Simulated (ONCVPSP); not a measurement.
# Promethium: generating and testing an ONCV potential

Task: generate the file, and judge it by its errors in other configurations, its logarithmic derivatives, its ghosts and its cutoff.

The numbers are computed with ONCVPSP 4.0.1 (PBE, scalar-relativistic, spin-unpolarised reference atom).

### 1 The atom and the settings

Typed settings, in words:

```
element                 : promethium (Pm, Z = 61)
type                    : optimised norm-conserving Vanderbilt (ONCV)
frozen core             : [Kr] 4d10
valence charge          : 15
reference configuration : 4f5 5s2 5p6 6s1.75 (charge +0.25)
partial waves           : 5s+6s: rc 2.75 bohr, ncon 4, nbas 8, qcut 4.6 1/bohr, 2 projectors; 5p: rc 2.80 bohr, ncon 4, nbas 7, qcut 4.5 1/bohr, 3 projectors, debl 3.8 Ha; d scattering state at 0.13 Ha: rc 2.40 bohr, ncon 4, nbas 8, qcut 3.8 1/bohr, 1 projector; 4f: rc 0.90 bohr, ncon 4, nbas 9, qcut 18.7 1/bohr, 2 projectors, debl 3 Ha
local potential         : polynomial inside 0.75 bohr (lpopt 4, dvloc0 4 Ha)
core correction         : Teter function, fcfact 5.5, rcfact 1.2
```

The nodes and maxima of the atom's own shells, from an earlier all-electron run, set the scale for the radii.

All-electron outer shells of the reference configuration (PBE, scalar-relativistic, ld1.x):

```csv
shell,level (eV),outermost node (bohr),outermost maximum (bohr)
5s,-43.28,0.70,1.29
5p,-24.08,0.75,1.46
6s,-4.67,1.73,3.68
4f,-3.54,–,0.64
5d,-3.07,0.86,2.17
6p,-2.17,2.09,4.84
```

### 2 The generation run

Input file Pm.dat:

```
# ATOM AND REFERENCE CONFIGURATION
# atsym  z   nc   nv     iexc    psfile
  Pm 61.00    9    4        4      upf
#
#   n    l    f
    1    0    2.00
    2    0    2.00
    2    1    6.00
    3    0    2.00
    3    1    6.00
    3    2   10.00
    4    0    2.00
    4    1    6.00
    4    2   10.00
    4    3    5.00
    5    0    2.00
    5    1    6.00
    6    0    1.75
#
# PSEUDOPOTENTIAL AND OPTIMIZATION
# lmax
    3
#
#   l,   rc,      ep,       ncon, nbas, qcut
    0    2.75    0.00    4    8    4.60
    1    2.80    0.00    4    7    4.50
    2    2.40    0.13    4    8    3.80
    3    0.90    0.00    4    9   18.70
#
# LOCAL POTENTIAL
# lloc, lpopt,  rc(5),   dvloc0
    4    4    0.75    4.00
#
# VANDERBILT-KLEINMAN-BYLANDER PROJECTORs
# l, nproj, debl
    0    2    1.30
    1    3    3.80
    2    1    1.40
    3    2    3.00
#
# MODEL CORE CHARGE
# icmod, fcfact, rcfact
    3    5.50    1.20
#
# LOG DERIVATIVE ANALYSIS
# epsh1, epsh2, depsh
   -3.00    5.00    0.02
#
# OUTPUT GRID
# rlmax, drl
    6.00    0.01
#
# TEST CONFIGURATIONS
# ncnf
    4
# nvcnf
#   n    l    f
    4
    4    3    5.00
    5    0    2.00
    5    1    6.00
    6    0    2.00
#
    4
    4    3    5.00
    5    0    2.00
    5    1    6.00
    6    0    1.00
#
    4
    4    3    5.00
    5    0    2.00
    5    1    6.00
    6    0    0.00
#
    5
    4    3    4.00
    5    0    2.00
    5    1    6.00
    6    0    2.00
    5    2    1.00
#
```

The run is started by

```bash
$ oncvpsp.x < Pm.dat > Pm.out
```

Output in Pm.out (without the consistency checks and plot data):

```text
ONCVPSP  (Optimized Norm-Conservinng Vanderbilt PSeudopotential)
scalar-relativistic version 4.0.1

#   n    l    f        energy (Ha)
    1    0    2.00    -1.6546716E+03
    2    0    2.00    -2.6906990E+02
    2    1    6.00    -2.4027870E+02
    3    0    2.00    -5.8714750E+01
    3    1    6.00    -4.9675805E+01
    3    2   10.00    -3.7293038E+01
    4    0    2.00    -1.1714874E+01
    4    1    6.00    -8.7493475E+00
    4    2   10.00    -4.5622081E+00
    4    3    5.00    -1.3016614E-01
    5    0    2.00    -1.5904179E+00
    5    1    6.00    -8.8477425E-01
    6    0    1.75    -1.7181953E-01

Reference configufation results
  iterations    36
  all-electron total energy (Ha)   -1.00205283D+04

Begin loop to  construct optimized pseudo wave functions
and semi-local pseudopoentials for all angular momenta

Calculating optimized projector #   1

 for l=   0

    Fraction of norm inside rc  0.986317
    Optimizing pswf for qcut=   4.60 a_B^-1,  ecut=  10.57 Ha
    Residual kinetic energy error=  4.67D-07 Ha

    Energy error per electron        Cutoff
         Ha          eV             Ha
         0.01000     0.27211        2.41
         0.00100     0.02721        4.83
         0.00010     0.00272        7.45
         0.00001     0.00027        8.85

Calculating optimized projector #   2

 for l=   0

    Fraction of norm inside rc  0.126570
    Optimizing pswf for qcut=   4.60 a_B^-1,  ecut=  10.57 Ha
    Residual kinetic energy error=  2.21D-06 Ha

    Energy error per electron        Cutoff
         Ha          eV             Ha
         0.01000     0.27211        2.01
         0.00100     0.02721        5.27
         0.00010     0.00272        8.00
         0.00001     0.00027        9.50

   Wellstate for l =  1  n =  9
     eigenvalue =   2.9152
     asymptotic potential =   3.4152
     half-point radius =  5.3873

   Wellstate for l =  1  n = 10
     eigenvalue =   6.7152
     asymptotic potential =   7.2152
     half-point radius =  4.4097

Calculating optimized projector #   1

 for l=   1

    Fraction of norm inside rc  0.949342
    Optimizing pswf for qcut=   4.50 a_B^-1,  ecut=  10.13 Ha
    Residual kinetic energy error=  2.91D-07 Ha

    Energy error per electron        Cutoff
         Ha          eV             Ha
         0.01000     0.27211        4.69
         0.00100     0.02721        6.26
         0.00010     0.00272        7.60
         0.00001     0.00027        8.67

Calculating optimized projector #   2

 for l=   1

    Fraction of norm inside rc  0.121068
    Optimizing pswf for qcut=   4.50 a_B^-1,  ecut=  10.13 Ha
    Residual kinetic energy error=  4.87D-05 Ha

    Energy error per electron        Cutoff
         Ha          eV             Ha
         0.01000     0.27211        5.38
         0.00100     0.02721        6.26
         0.00010     0.00272        7.63
         0.00001     0.00027       24.71

Calculating optimized projector #   3

 for l=   1

    Fraction of norm inside rc  0.136402
    Optimizing pswf for qcut=   4.50 a_B^-1,  ecut=  10.13 Ha
    Residual kinetic energy error=  2.65D-02 Ha

    Energy error per electron        Cutoff
         Ha          eV             Ha
         0.01000     0.27211       12.43
         0.00100     0.02721       30.31
         0.00010     0.00272       36.01
         0.00001     0.00027       44.71

WARNING wellstate: moderately localized bound state found for n= 5 l=  2
WARNING scattering state with energy  0.05000000
WARNING will be used for the first projector

   Wellstate for l =  2  n =  6
     eigenvalue =   0.0500
     asymptotic potential =   0.5500
     half-point radius = 16.9569

Calculating optimized projector #   1

 for l=   2

    Fraction of norm inside rc  0.090575
    Optimizing pswf for qcut=   3.80 a_B^-1,  ecut=   7.23 Ha
    Residual kinetic energy error=  1.27D-04 Ha

    Energy error per electron        Cutoff
         Ha          eV             Ha
         0.01000     0.27211        3.63
         0.00100     0.02721        5.63
         0.00010     0.00272        7.50
         0.00001     0.00027       22.59

   Wellstate for l =  3  n =  6
     eigenvalue =   2.8698
     asymptotic potential =   3.3698
     half-point radius =  3.0087

Calculating optimized projector #   1

 for l=   3

    Fraction of norm inside rc  0.513324
    Optimizing pswf for qcut=  18.71 a_B^-1,  ecut= 175.09 Ha
    Residual kinetic energy error=  6.21D-05 Ha

    Energy error per electron        Cutoff
         Ha          eV             Ha
         0.01000     0.27211      123.96
         0.00100     0.02721      144.75
         0.00010     0.00272      163.86

Calculating optimized projector #   2

 for l=   3

    Fraction of norm inside rc  0.054010
    Optimizing pswf for qcut=  18.71 a_B^-1,  ecut= 175.09 Ha
    Residual kinetic energy error=  5.01D-06 Ha

    Energy error per electron        Cutoff
         Ha          eV             Ha
         0.01000     0.27211      113.63
         0.00100     0.02721      138.03
         0.00010     0.00272      156.29
         0.00001     0.00027      170.53

Construct Vanderbilt / Kleinmman-Bylander projectors

B matrix Hermiticity error, ll=   0
   1   2    1.0061E-04

  Orthonormal projector coefficients  1.5657E+01  8.5568E-01

B matrix Hermiticity error, ll=   1
   1   2   -2.5090E-04
   1   3    5.8950E-04
   2   3    1.8518E-04

  Orthonormal projector coefficients  1.5549E+01  2.6401E+00  3.6545E-01

B matrix Hermiticity error, ll=   3
   1   2   -5.3765E-04

  Orthonormal projector coefficients -2.9213E+01 -6.6441E+00

Model core correction analysis
  based on d2Exc/dn_idn_j

d2excae - all-electron derivatives

   -1.755605D-02   -1.312071D-02   -1.028586D-02   -1.832837D-03
   -1.312041D-02   -2.567739D-02   -2.238019D-02   -1.653620D-03
   -1.028558D-02   -2.238015D-02   -2.272732D-02   -2.885861D-03
   -1.832320D-03   -1.652934D-03   -2.884315D-03   -2.829596D-02

d2excps - pseudofunction derivatives with no core correction

   -4.660070D-02   -2.691704D-02   -1.565579D-02   -2.922146D-03
   -2.691820D-02   -2.618162D-02   -2.202124D-02   -1.851657D-03
   -1.565591D-02   -2.202110D-02   -2.325906D-02   -2.941386D-03
   -2.921756D-03   -1.850894D-03   -2.939837D-03   -2.833441D-02

rms 2nd derivative error    8.962563E-03

rmatch, rhocmatch    1.0254    7.1896

Teter function model core charge with specified parameters

d2excps - pseudofunction derivatives with core correction

   -3.076096D-02   -1.968554D-02   -1.310096D-02   -2.297354D-03
   -1.968551D-02   -2.213435D-02   -2.013260D-02   -1.517143D-03
   -1.310072D-02   -2.013240D-02   -2.228745D-02   -2.784839D-03
   -2.296851D-03   -1.516445D-03   -2.783288D-03   -2.830636D-02

rms 2nd derivative error    4.328372E-03

Pseudoatom total energy  -69.827320

Diagnostic tests using Vanderbilt-Kleinman-Bylander pseudopotentials
  1 or more projectors used as specified by nproj input data

   l    rcore       rmatch      e in        delta e   norm test  slope test

   0   2.7513457   2.8348825  -1.5904179   0.0000006   1.0001289   1.0001175
   0   2.7513457   2.8348825  -0.1718195   0.0000003   1.0000134   1.0000105

   1   2.8011677   2.8862172  -0.8847742  -0.0000001   1.0000523   1.0000511
   1   2.8011677   2.8862172   2.9152257   0.0000105   1.0001155   1.0001155
   1   2.8011677   2.8862172   6.7152258   0.0000189   1.0001557   1.0001557

   2   2.4120682   2.4853038   0.0500000   0.0000008   1.0000008   1.0000008

   3   0.9043171   0.9317741  -0.1301661   0.0001373   1.0002634   1.0000982
   3   0.9043171   0.9317741   2.8698339  -0.0000505   1.0007050   1.0007050

 Testing for bound ghosts
   n   l    E NL Schr. Eq   E Basis Diag.   E Cutoff

       0                       -7.030469     35.10  WARNING - GHOST(-)
   1   0       -1.590417       -1.590306     35.10
   2   0       -0.171819       -0.164142     35.10

   2   1       -0.884774       -0.884704     38.83

   3   2       -0.113170       -0.105895     44.41

   4   3       -0.130029       -0.090631    602.67

 Testing for highly-localized positive-energy ghosts
       l    <radius>/rc     E Basis Diag.   E Cutoff

       1        0.996843        4.577121     38.83  WARNING - GHOST(+)

       1        0.823124        4.694789     38.83  WARNING - GHOST(+)

       2        0.626868        1.170659     44.41  WARNING - GHOST(+)

Test configuration 0

   n   l     f        eae           eps        diff
   1   0  2.0000-1654.67163886
   2   0  2.0000 -269.06990464
   2   1  6.0000 -240.27869742
   3   0  2.0000  -58.71475017
   3   1  6.0000  -49.67580523
   3   2 10.0000  -37.29303782
   4   0  2.0000  -11.71487390
   4   1  6.0000   -8.74934755
   4   2 10.0000   -4.56220812
   4   3  5.0000   -0.13016614   -0.13002884    1.37D-04
   5   0  2.0000   -1.59041787   -1.59041728    5.86D-07
   5   1  6.0000   -0.88477425   -0.88477433   -8.54D-08
   6   0  1.7500   -0.17181953   -0.17181918    3.43D-07

    Total energies and differences
      AE_ref= -1.00205283D+04  AE_tst= -1.00205283D+04  dif=  0.00D+00
      PS_ref= -6.98273197D+01  PS_tst= -6.98273197D+01  dif=  3.41D-13
      PSP excitation error= -3.41D-13

Test configuration 1

   n   l     f        eae           eps        diff
   1   0  2.0000-1654.62048062
   2   0  2.0000 -269.01893311
   2   1  6.0000 -240.22769498
   3   0  2.0000  -58.66406066
   3   1  6.0000  -49.62510933
   3   2 10.0000  -37.24231527
   4   0  2.0000  -11.66406730
   4   1  6.0000   -8.69849714
   4   2 10.0000   -4.51128569
   4   3  5.0000   -0.07911754   -0.07890701    2.11D-04
   5   0  2.0000   -1.53879494   -1.53889067   -9.57D-05
   5   1  6.0000   -0.83317548   -0.83320269   -2.72D-05
   6   0  2.0000   -0.13017728   -0.13018275   -5.46D-06

    Total energies and differences
      AE_ref= -1.00205283D+04  AE_tst= -1.00205662D+04  dif= -3.79D-02
      PS_ref= -6.98273197D+01  PS_tst= -6.98650439D+01  dif= -3.77D-02
      PSP excitation error= -1.91D-04

Test configuration 2

   n   l     f        eae           eps        diff
   1   0  2.0000-1654.84206481
   2   0  2.0000 -269.23945491
   2   1  6.0000 -240.44835770
   3   0  2.0000  -58.88320793
   3   1  6.0000  -49.84428540
   3   2 10.0000  -37.46161838
   4   0  2.0000  -11.88371309
   4   1  6.0000   -8.91833773
   4   2 10.0000   -4.73143928
   4   3  5.0000   -0.29959367   -0.29979964   -2.06D-04
   5   0  2.0000   -1.76174429   -1.76142920    3.15D-04
   5   1  6.0000   -1.05558697   -1.05545319    1.34D-04
   6   0  1.0000   -0.30540533   -0.30536623    3.91D-05

    Total energies and differences
      AE_ref= -1.00205283D+04  AE_tst= -1.00203499D+04  dif=  1.78D-01
      PS_ref= -6.98273197D+01  PS_tst= -6.96491109D+01  dif=  1.78D-01
      PSP excitation error=  1.49D-04

Test configuration 3

   n   l     f        eae           eps        diff
   1   0  2.0000-1655.10355093
   2   0  2.0000 -269.49922822
   2   1  6.0000 -240.70831965
   3   0  2.0000  -59.14099417
   3   1  6.0000  -50.10211002
   3   2 10.0000  -37.71962602
   4   0  2.0000  -12.14207123
   4   1  6.0000   -9.17693705
   4   2 10.0000   -4.99040636
   4   3  5.0000   -0.55824822   -0.55925855   -1.01D-03
   5   0  2.0000   -2.02301919   -2.02223782    7.81D-04
   5   1  6.0000   -1.31466065   -1.31420265    4.58D-04

    Total energies and differences
      AE_ref= -1.00205283D+04  AE_tst= -1.00199479D+04  dif=  5.80D-01
      PS_ref= -6.98273197D+01  PS_tst= -6.92470427D+01  dif=  5.80D-01
      PSP excitation error=  1.43D-04

Test configuration 4

   n   l     f        eae           eps        diff
   1   0  2.0000-1654.84290439
   2   0  2.0000 -269.26110382
   2   1  6.0000 -240.46668666
   3   0  2.0000  -58.93836548
   3   1  6.0000  -49.89873418
   3   2 10.0000  -37.51286866
   4   0  2.0000  -11.92151568
   4   1  6.0000   -8.94992799
   4   2 10.0000   -4.75195938
   4   3  4.0000   -0.27485249   -0.27806718   -3.21D-03
   5   0  2.0000   -1.66153820   -1.68034013   -1.88D-02
   5   1  6.0000   -0.93142581   -0.93269615   -1.27D-03
   6   0  2.0000   -0.14448469   -0.14557481   -1.09D-03
   5   2  1.0000   -0.10424998   -0.10073483    3.52D-03

    Total energies and differences
      AE_ref= -1.00205283D+04  AE_tst= -1.00204763D+04  dif=  5.21D-02
      PS_ref= -6.98273197D+01  PS_tst= -6.97744921D+01  dif=  5.28D-02
      PSP excitation error= -7.76D-04
```

It took 7.1 s on 1 thread of Intel Xeon Platinum 8488C, shared host.

The projector energies used in the d channel were 0.050 Ha; the program set a typed value aside.

All-electron and pseudo partial waves u(r) = r·R(r), from the program's wave files:

```csv
r (bohr),5s AE,5s PS
0.140,0.1927,0.1538
0.280,0.0751,0.3028
0.420,-0.4821,0.4424
0.560,-0.4208,0.5675
0.700,-0.0054,0.6738
0.840,0.4310,0.7574
0.980,0.7474,0.8155
1.120,0.9237,0.8464
1.260,0.9853,0.8503
1.400,0.9671,0.8290
1.540,0.9001,0.7859
1.680,0.8075,0.7257
1.820,0.7055,0.6537
1.960,0.6044,0.5755
2.100,0.5101,0.4962
2.240,0.4255,0.4201
2.380,0.3517,0.3501
2.520,0.2885,0.2883
2.660,0.2353,0.2353
2.800,0.1910,0.1910
2.940,0.1544,0.1544
3.080,0.1245,0.1245
3.220,0.1000,0.1000
3.360,0.0802,0.0802
3.500,0.0642,0.0642
3.640,0.0513,0.0513
```

Densities times 4π (e/bohr³); a dash where the program caps the true core:

```csv
r (bohr),pseudo valence,true core,model core
0.140,3.028,–,37.95
0.420,22.69,–,27.24
0.700,14.27,61.35,13.72
0.980,7.788,9.909,4.584
1.260,4.795,1.343,0.896
1.540,2.873,0.1825,0.07219
1.820,1.584,0.0255,9.398e-05
2.100,0.8148,0.003686,0.0007682
2.380,0.4125,0.0005469,2.97e-05
2.660,0.2197,8.291e-05,3.659e-05
2.940,0.1295,1.278e-05,6.845e-06
3.220,0.08521,2.012e-06,2.717e-06
3.500,0.06107,3e-07,1.707e-06
```

### 3 The configuration tests of the same run

4 tests are set aside: for configurations with 4f electrons this program's all-electron energy can differ from that of ld1.x by tens of meV, so the printed difference can't be read as the potential's error alone.

### 4 Does it scatter like the atom?

Taken from the files of the generation run. The phase is arctan(r·R′/R) of the radial function R, unwrapped, with energies in Ha. A pole is an energy at which the radial function vanishes at the test radius. The pseudo phase is shifted by a multiple of π to meet the all-electron one at the reference energy. Levels narrower than the energy grid can be missing from the poles. The last column is the largest difference on the grid between −0.5 and +0.5 Ha.

| channel | radius (bohr) | reference (Ha) | poles AE | poles PS | window around the reference with phases within 0.05 rad (Ha) | largest difference near zero (rad) |
| --- | --- | --- | --- | --- | --- | --- |
| s | 2.78 | -0.17 | -1.53, 1.72 | -1.53, 1.66, 4.35 | below 2.4 | 0.001 |
| p | 2.83 | -0.88 | -0.75, 2.29 | -0.75, 2.28, 4.63 | below 4.1 | 0.026 |
| d | 2.44 | 0.05 | 0.80 | 0.73, 1.38 | below 0.9 | 0.011 |
| f | 0.92 | -0.13 | 3.35 | 3.35 | the whole range | 0.000 |

Phases (rad) along the scan:

```csv
E (Ha),p AE,p PS,d AE,d PS
-2.98,1.383,1.383,1.357,1.356
-2.54,1.358,1.358,1.331,1.331
-2.10,1.320,1.319,1.295,1.294
-1.66,1.244,1.244,1.239,1.237
-1.22,0.931,0.929,1.134,1.131
-0.78,-1.536,-1.537,0.867,0.860
-0.34,-1.839,-1.841,-0.196,-0.206
0.10,-2.189,-2.199,-1.217,-1.217
0.54,-3.536,-3.567,-1.487,-1.496
0.98,-4.360,-4.366,-1.619,-1.723
1.42,-4.561,-4.563,-1.734,-4.732
1.86,-4.653,-4.654,-1.910,-4.875
2.30,-4.714,-4.715,-2.459,-5.061
2.74,-4.769,-4.769,-3.928,-5.653
3.18,-4.837,-4.837,-4.391,-7.106
3.62,-4.961,-4.963,-4.535,-7.536
4.06,-5.457,-5.505,-4.608,-7.674
4.50,-7.270,-7.400,-4.655,-7.743
4.94,-7.629,-10.756,-4.690,-7.788
```

### 5 Plane-wave cutoff and ghosts

From the same output: the cutoffs (Ha) at which the residual kinetic energy of the hardest occupied pseudo-wave falls to 1 and 0.1 mHa per electron are 145 Ha and 164 Ha.

The program's own ghost test: GHOST(-) flagged for s at -191.3 eV; GHOST(+) flagged for p at 124.5 eV, p at 127.8 eV, d at 31.9 eV.

Cutoff (Ha) at which the first wave of each channel reaches a given error (Ha per electron):

```csv
error,s,p,d,f
1.0e-02,2.4,4.7,3.6,124.0
3.2e-03,2.9,5.5,4.7,135.1
1.0e-03,4.8,6.3,5.6,144.8
3.2e-04,6.5,6.9,6.5,153.5
1.0e-04,7.4,7.6,7.5,163.9
3.2e-05,8.3,8.2,11.5,660.3
```

### 6 Results

| quantity | value |
| --- | --- |
| cutoffs for 1 and 0.1 mHa per electron, occupied waves | 145 Ha and 164 Ha |
| bound ghosts | s at -191.31 eV |
| GHOST(+) flags | p at 125 eV, p at 128 eV, d at 32 eV |
| largest phase difference near zero energy, channels read | 0.026 rad |
| rms error of d²Exc/dn², without and with the model core | 8.96 and 4.33 mHa |
| projector energies reset by the program | d: 0.050 Ha |

**Reading.** A bound ghost (s) makes it unfit for use: electrons can fall into a state that the atom doesn't have. It counts as very hard, with 145 Ha needed at the looser tolerance. At the looser tolerance the 4f wave is the slowest; 5p needs 6 Ha. Near zero energy the phases of the channels with partial waves agree within 0.026 rad. The program also flags highly localised states, GHOST(+) (p, d). These are tests on the free atom; a crystal test is still owed.
